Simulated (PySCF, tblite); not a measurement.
# C3H9AsGeS: geometry, infrared bands and NMR shifts

Wanted: the infrared bands and NMR shifts of C3H9AsGeS (`C=[CH][Ge@H]([AsH2])[S]C`), by calculation.

Programs: tblite 0.8.0 and PySCF 2.14.0, with density-fitted response routines of our own. Each step states its level of theory. These are calculated values for one molecule in the gas phase, unless marked as measured. Atoms are numbered from 0 throughout.

### Step 1. The molecule as given

15 atoms, charge 0, multiplicity 1; geometry from: force field or distance geometry start.

Bonds of the start (Å): C0–C1 1.34, C1–Ge2 1.91, Ge2–As3 2.36, Ge2–S4 2.20, S4–C5 1.78, C0–H6 1.11, C0–H7 1.08, C1–H8 1.10, Ge2–H9 1.56, As3–H10 1.52, As3–H11 1.54, C5–H12 1.11, C5–H13 1.11, C5–H14 1.12.

### Step 2. Geometry optimisation with GFN2-xTB

What the job is given:

```
{"job": {"kind": "relax", "xc": "GFN2-xTB", "basis": "xTB"}, "charge": 0, "multiplicity": 1}
C      2.841000    -0.745700    -0.592600
C      1.543000    -1.027500    -0.442100
Ge     0.162100     0.113000    -1.112000
As     0.362800     2.207000    -0.050000
S     -1.830300    -0.808300    -1.051100
C     -2.724900    -0.643700     0.482500
H      3.174000     0.165700    -1.122800
H      3.557200    -1.437200    -0.172800
H      1.228000    -1.934200     0.092500
H      0.519700     0.336300    -2.618300
H     -0.083800     3.437300    -0.826300
H      0.151800     2.219100     1.480200
H     -2.146400    -0.219900     1.334600
H     -3.619300    -0.010100     0.317300
H     -3.139600    -1.643700     0.753300
```

On the command line:

```sh
OMP_NUM_THREADS=1 python probes_run.py task.json out
```

The driver reads the jobs from task.json and runs them one after another.

Log:

```text
step      E/eV     max force
  0    -502.41366    3.294
  1    -502.74535    3.137
  2    -503.39838    2.171
  3    -503.62605    2.251
  4    -503.81871    1.017
  5    -503.91026    0.783
  6    -503.96653    0.669
  7    -504.02379    0.628
  8    -504.04535    0.368
  9    -504.05927    0.271
 10    -504.07004    0.332
 11    -504.07825    0.272
 12    -504.08300    0.167
 13    -504.08765    0.218
 14    -504.09366    0.288
 15    -504.10165    0.358
 16    -504.10952    0.286
 17    -504.11527    0.191
 18    -504.11888    0.149
 19    -504.12175    0.160
 20    -504.12483    0.156
 21    -504.12896    0.199
 22    -504.13515    0.232
 23    -504.14389    0.307
 24    -504.15442    0.337
 25    -504.16460    0.217
 26    -504.17269    0.233
 27    -504.17954    0.182
 28    -504.18496    0.189
 29    -504.18813    0.128
 30    -504.19012    0.102
 31    -504.19228    0.131
 32    -504.19521    0.158
 33    -504.19793    0.148
 34    -504.19954    0.098
 35    -504.20032    0.072
 36    -504.20107    0.093
 37    -504.20238    0.118
 38    -504.20444    0.147
 39    -504.20734    0.151
 40    -504.21060    0.136
 41    -504.21365    0.186
 42    -504.21607    0.149
 43    -504.21781    0.121
 44    -504.21947    0.105
 45    -504.22124    0.152
 46    -504.22268    0.138
 47    -504.22363    0.073
 48    -504.22441    0.092
 49    -504.22516    0.088
 50    -504.22577    0.093
 51    -504.22621    0.058
 52    -504.22650    0.042
 53    -504.22675    0.040
 54    -504.22701    0.055
 55    -504.22723    0.044
 56    -504.22738    0.028
 57    -504.22748    0.024
 58    -504.22760    0.030
 59    -504.22779    0.040
 60    -504.22809    0.048
 61    -504.22851    0.055
 62    -504.22901    0.055
 63    -504.22959    0.065
 64    -504.23030    0.070
 65    -504.23126    0.095
 66    -504.23244    0.107
 67    -504.23365    0.089
 68    -504.23460    0.063
 69    -504.23518    0.055
 70    -504.23578    0.072
 71    -504.23659    0.081
 72    -504.23747    0.093
 73    -504.23856    0.087
 74    -504.23998    0.080
 75    -504.24149    0.108
 76    -504.24272    0.171
 77    -504.24545    0.354
 78    -504.24825    0.140
 79    -504.25035    0.196
 80    -504.25194    0.171
 81    -504.25392    0.093
 82    -504.25565    0.114
 83    -504.25702    0.110
 84    -504.25848    0.089
 85    -504.25934    0.089
 86    -504.26048    0.094
 87    -504.26231    0.162
 88    -504.26506    0.160
 89    -504.26816    0.270
 90    -504.27441    0.244
 91    -504.28292    0.194
 92    -504.29020    0.145
 93    -504.29119    0.243
 94    -504.29567    0.125
 95    -504.29749    0.102
 96    -504.30073    0.143
 97    -504.30384    0.147
 98    -504.30606    0.143
 99    -504.30783    0.193
100    -504.30958    0.167
101    -504.31172    0.165
102    -504.31447    0.197
103    -504.31606    0.084
104    -504.31750    0.130
105    -504.31883    0.078
106    -504.31964    0.069
107    -504.32035    0.056
108    -504.32084    0.054
109    -504.32134    0.048
110    -504.32176    0.048
111    -504.32204    0.044
112    -504.32231    0.055
113    -504.32269    0.062
114    -504.32323    0.059
115    -504.32377    0.051
116    -504.32417    0.054
117    -504.32449    0.056
118    -504.32498    0.063
119    -504.32597    0.084
120    -504.32739    0.111
121    -504.32918    0.117
122    -504.33111    0.155
123    -504.33333    0.159
124    -504.33558    0.128
125    -504.33722    0.105
126    -504.33410    0.250
127    -504.33867    0.092
128    -504.33905    0.074
129    -504.33992    0.050
130    -504.34039    0.061
131    -504.34104    0.073
132    -504.34148    0.062
133    -504.34188    0.059
134    -504.34219    0.045
135    -504.34245    0.034
136    -504.34257    0.030
137    -504.34264    0.019
138    -504.34276    0.017
139    -504.34281    0.017
140    -504.34285    0.015
141    -504.34288    0.018
142    -504.34292    0.015
143    -504.34295    0.012
144    -504.34298    0.010
145    -504.34300    0.010
```

Step by step: (not every step is listed)

| step | energy from step 0 (eV) | largest force (eV/Å) |
| --- | --- | --- |
| 0 | 0.0000 | 3.2941 |
| 1 | -0.3317 | 3.1367 |
| 2 | -0.9847 | 2.1715 |
| 3 | -1.2124 | 2.2512 |
| 4 | -1.4051 | 1.0167 |
| 5 | -1.4966 | 0.7832 |
| 6 | -1.5529 | 0.6686 |
| 7 | -1.6101 | 0.6279 |
| 8 | -1.6317 | 0.3684 |
| 21 | -1.7153 | 0.1991 |
| 34 | -1.7859 | 0.0981 |
| 47 | -1.8100 | 0.0732 |
| 60 | -1.8144 | 0.0475 |
| 73 | -1.8249 | 0.0868 |
| 86 | -1.8468 | 0.0943 |
| 99 | -1.8942 | 0.1929 |
| 112 | -1.9087 | 0.0551 |
| 125 | -1.9236 | 0.1046 |
| 138 | -1.9291 | 0.0166 |
| 140 | -1.9292 | 0.0151 |
| 141 | -1.9292 | 0.0184 |
| 142 | -1.9293 | 0.0154 |
| 143 | -1.9293 | 0.0121 |
| 144 | -1.9293 | 0.0100 |
| 145 | -1.9293 | 0.0096 |

Distances of close pairs at the start and the end, largest changes first:

| bond | before (Å) | after (Å) | change (Å) |
| --- | --- | --- | --- |
| Ge2–As3 | 2.356 | 2.427 | +0.071 |
| C1–Ge2 | 1.912 | 1.979 | +0.066 |
| Ge2–S4 | 2.196 | 2.245 | +0.049 |
| S4–C5 | 1.783 | 1.822 | +0.039 |
| As3–H11 | 1.545 | 1.507 | -0.037 |
| C5–H14 | 1.116 | 1.085 | -0.031 |
| Ge2–H9 | 1.564 | 1.534 | -0.031 |
| C5–H12 | 1.114 | 1.087 | -0.027 |

The next job starts from the end point, and lists it.

### Step 3. Infrared spectrum with GFN2-xTB

What the job is given:

```
{"job": {"kind": "ir", "xc": "GFN2-xTB", "basis": "xTB"}, "charge": 0, "multiplicity": 1}
C      2.265876    -0.745739     0.103095
C      1.410202    -1.021991    -0.865274
Ge     0.072494     0.289705    -1.501267
As     0.461318     2.463129    -0.493266
S     -1.968019    -0.590234    -1.184629
C     -2.026549    -0.555950     0.636582
H      2.276846     0.228369     0.580063
H      2.997245    -1.453479     0.465511
H      1.411117    -2.002696    -1.323364
H      0.157138     0.289474    -3.032430
H     -0.964783     2.862112    -0.726063
H      0.064796     1.912502     0.852717
H     -1.174183    -1.090467     1.048109
H     -2.040109     0.473836     0.987487
H     -2.947805    -1.050582     0.925161
```

Log:

```text
mode    cm-1     km/mol
  1      28.1      1.46
  2      56.8      0.91
  3      73.7      3.74
  4      95.9      3.48
  5     108.3      3.51
  6     109.4      0.10
  7     140.0      4.80
  8     184.9      1.74
  9     228.9      0.78
 10     294.5      6.20
 11     364.2     35.26
 12     450.6     30.78
 13     525.1     13.65
 14     571.7    194.59
 15     629.5     38.49
 16     650.0    135.63
 17     681.6     62.70
 18     718.1      9.36
 19     908.8     13.34
 20     944.8      0.03
 21     953.6      1.10
 22     978.3     19.47
 23    1008.4     43.51
 24    1015.3     94.37
 25    1222.9     11.46
 26    1319.2      1.14
 27    1401.3      3.42
 28    1448.5      9.51
 29    1460.1      6.55
 30    1652.2      3.31
 31    1773.1    447.11
 32    1871.4    659.74
 33    1929.1    490.37
 34    2991.7     11.48
 35    3006.2     46.53
 36    3008.3      6.55
 37    3026.1     31.06
 38    3056.7      3.77
 39    3066.2     59.02
```

The strongest bands and the atoms that carry them (share of the mass-weighted mode):

| cm⁻¹ | km/mol | atoms |
| --- | --- | --- |
| 572 | 194.6 | H9 47 %, H11 36 % |
| 650 | 135.6 | H9 66 %, H10 16 % |
| 682 | 62.7 | H11 52 %, H9 41 % |
| 1015 | 94.4 | H8 28 %, H6 24 %, H11 22 %, H10 21 % |
| 1773 | 447.1 | H9 98 % |
| 1871 | 659.7 | H11 97 % |
| 1929 | 490.4 | H10 98 % |
| 3066 | 59.0 | H7 88 % |

### Step 4. Shielding tensors: PBE0/pcSseg-1

Settings changed since step 3:

```diff
@@ -1,2 +1,2 @@
-{"job": {"kind": "ir", "xc": "GFN2-xTB", "basis": "xTB"}, "charge": 0, "multiplicity": 1}
+{"job": {"kind": "nmr", "xc": "PBE0", "basis": "pcSseg-1"}, "charge": 0, "multiplicity": 1}
 C      2.265876    -0.745739     0.103095
```

With the program's defaults for keys left out, this is: GIAO PBE0/pcSseg-1 NMR shielding, non-relativistic, gas phase.

Log:

```text
coarse grid: 58856 points
cycle   1  E = -4829.4128206408  dE = -1.154e+00  |g| = 1.124e+00  |ddm| = 3.669e+00
cycle   2  E = -4829.3778875040  dE =  3.493e-02  |g| = 1.071e+00  |ddm| = 1.194e+00
cycle   3  E = -4829.4962590492  dE = -1.184e-01  |g| = 1.652e-01  |ddm| = 8.524e-01
cycle   4  E = -4829.5007903718  dE = -4.531e-03  |g| = 4.066e-02  |ddm| = 2.009e-01
cycle   5  E = -4829.5011463258  dE = -3.560e-04  |g| = 8.220e-03  |ddm| = 5.247e-02
cycle   6  E = -4829.5011623631  dE = -1.604e-05  |g| = 3.229e-03  |ddm| = 1.241e-02
cycle   7  E = -4829.5011649084  dE = -2.545e-06  |g| = 1.068e-03  |ddm| = 3.243e-03
final grid: 119832 points
cycle   8  E = -4829.5011993348  dE =  3.250e-07  |g| = 1.660e-03  |ddm| = 2.936e-03
cycle   9  E = -4829.5011980566  dE =  1.278e-06  |g| = 2.786e-03  |ddm| = 3.272e-03
cycle  10  E = -4829.5012000267  dE = -1.970e-06  |g| = 2.292e-04  |ddm| = 2.060e-03
cycle  11  E = -4829.5012000407  dE = -1.404e-08  |g| = 2.380e-05  |ddm| = 2.699e-04
cycle  12  E = -4829.5012000408  dE = -1.000e-10  |g| = 6.039e-06  |ddm| = 2.838e-05
converged SCF energy = -4829.5012000408

GIAO shielding tensors (ppm)
atom      isotropic    diamagn.    paramagn.     s11        s22        s33       span
  0 C       45.613     256.184    -210.570    -77.875     54.148    160.566    238.441
  1 C       37.835     259.580    -221.745    -68.158     24.086    157.576    225.735
  2 Ge    1335.584    2755.129   -1419.545   1146.405   1410.122   1450.225    303.820
  3 As    1989.178    2878.007    -888.829   1809.684   1962.551   2195.298    385.614
  4 S      632.650    1057.356    -424.706    584.301    607.106    706.542    122.242
  5 C      173.356     251.447     -78.091    163.832    167.432    188.805     24.973
  6 H       25.936      33.166      -7.229     22.530     23.212     32.067      9.537
  7 H       25.236      28.969      -3.733     22.419     24.111     29.179      6.760
  8 H       24.998      31.083      -6.085     22.701     23.787     28.506      5.805
  9 H       26.138      28.180      -2.042     19.509     20.811     38.094     18.585
 10 H       29.921      29.483       0.439     21.959     25.144     42.661     20.702
 11 H       29.315      31.058      -1.744     21.818     25.895     40.231     18.413
 12 H       29.786      32.425      -2.639     24.020     28.824     36.515     12.495
 13 H       29.622      31.688      -2.066     23.242     29.720     35.902     12.660
 14 H       29.649      29.118       0.530     23.597     26.294     39.055     15.458
```

It took 2 min on 1 thread of Intel Xeon at 2.50GHz, shared host; peak memory 1 GiB.

The references, computed at this level on geometries of the same kind, shield at (ppm): ¹H TMS 31.72, ¹³C TMS 186.9, ³³S CS2 504, ⁷³Ge GeMe4 1331, ⁷⁵As AsH3 1989. Their shielding less the atom's gives the shift. The references are single molecules in the gas phase. Shifts against hydride references such as AlH4− lie on their own scale. Atoms listed in one row are averaged.

| atoms | environment | σ (ppm) | δ (ppm) |
| --- | --- | --- | --- |
| C1 | alkene CH | 37.8 | 149.1 |
| C0 | terminal =CH2 carbon | 45.6 | 141.3 |
| C5 | methyl carbon bonded to S | 173.4 | 13.6 |
| H8 | hydrogen on an alkene CH | 25.00 | 6.72 |
| H7 | hydrogen on a terminal =CH2 carbon | 25.24 | 6.48 |
| H6 | hydrogen on a terminal =CH2 carbon | 25.94 | 5.78 |
| H9 | hydrogen on a germanium bonded to C, As, S | 26.14 | 5.58 |
| H10, H11 | hydrogen on an arsenic bonded to Ge | 29.62 | 2.10 |
| H12, H13, H14 | hydrogen on a methyl carbon bonded to S | 29.69 | 2.03 |
| Ge2 | germanium bonded to C, As, S, H | 1336 | -5 |
| As3 | arsenic bonded to Ge, 2 H | 1989 | 0 |
| S4 | sulfur bonded to C, Ge | 633 | -129 |

Charges from the same density, by scheme (e):

| atoms | Mulliken | IAO | Hirshfeld | ESP fit |
| --- | --- | --- | --- | --- |
| C0 | -0.13 | -0.28 | -0.09 | -0.29 |
| C1 | -0.47 | -0.37 | -0.13 | -0.24 |
| Ge2 | 0.46 | 0.51 | 0.27 | 0.31 |
| As3 | -0.25 | -0.02 | 0.06 | -0.18 |
| S4 | -0.23 | -0.16 | -0.11 | -0.28 |
| C5 | -0.39 | -0.50 | -0.13 | -0.29 |

Mayer bond orders: C0–C1 1.94, C1–Ge2 0.89, Ge2–As3 0.96, Ge2–S4 1.00, S4–C5 0.98.

### Step 5. Results

| quantity | value |
| --- | --- |
| strongest single infrared mode (GFN2-xTB) | 1871 cm⁻¹, 660 km/mol |
| zero-point energy (GFN2-xTB) | 62.8 kcal/mol |
| ¹³C shifts against TMS (PBE0/pcSseg-1) | 149.1, 141.3, 13.6 ppm |
| ¹H shifts against TMS (PBE0/pcSseg-1, means over atoms taken as alike) | 6.72, 6.48, 5.78, 5.58, 2.10, 2.03 ppm |
| ⁷³Ge shifts against GeMe4 (PBE0/pcSseg-1) | -5 ppm |
| ⁷⁵As shifts against AsH3 (PBE0/pcSseg-1) | 0 ppm |
| ³³S shifts against CS2 (PBE0/pcSseg-1) | -129 ppm |

The optimisation took 145 steps and gained 1.929 eV; among the close pairs (by a distance rule), Ge2–As3 changed most, from 2.356 to 2.427 Å. No mode is imaginary among the 39: a minimum at this level. The strongest single mode, at 1871 cm⁻¹, moves mainly H11. Unscaled tight-binding wavenumbers are off by several per cent, some by more. Its intensities can rank the bands wrongly. C1 (alkene CH) lies farthest downfield among carbon, at 149.1 ppm; the olefinic region. H8 (hydrogen on an alkene CH) lies farthest downfield among hydrogen, at 6.72 ppm; olefinic region. At PBE0/pcSseg-1: The widest tensor belongs to As3: span 386 ppm, with a paramagnetic part of -889 ppm. Spin-orbit coupling is left out, which matters for shieldings and couplings at and beside the heavy atoms.
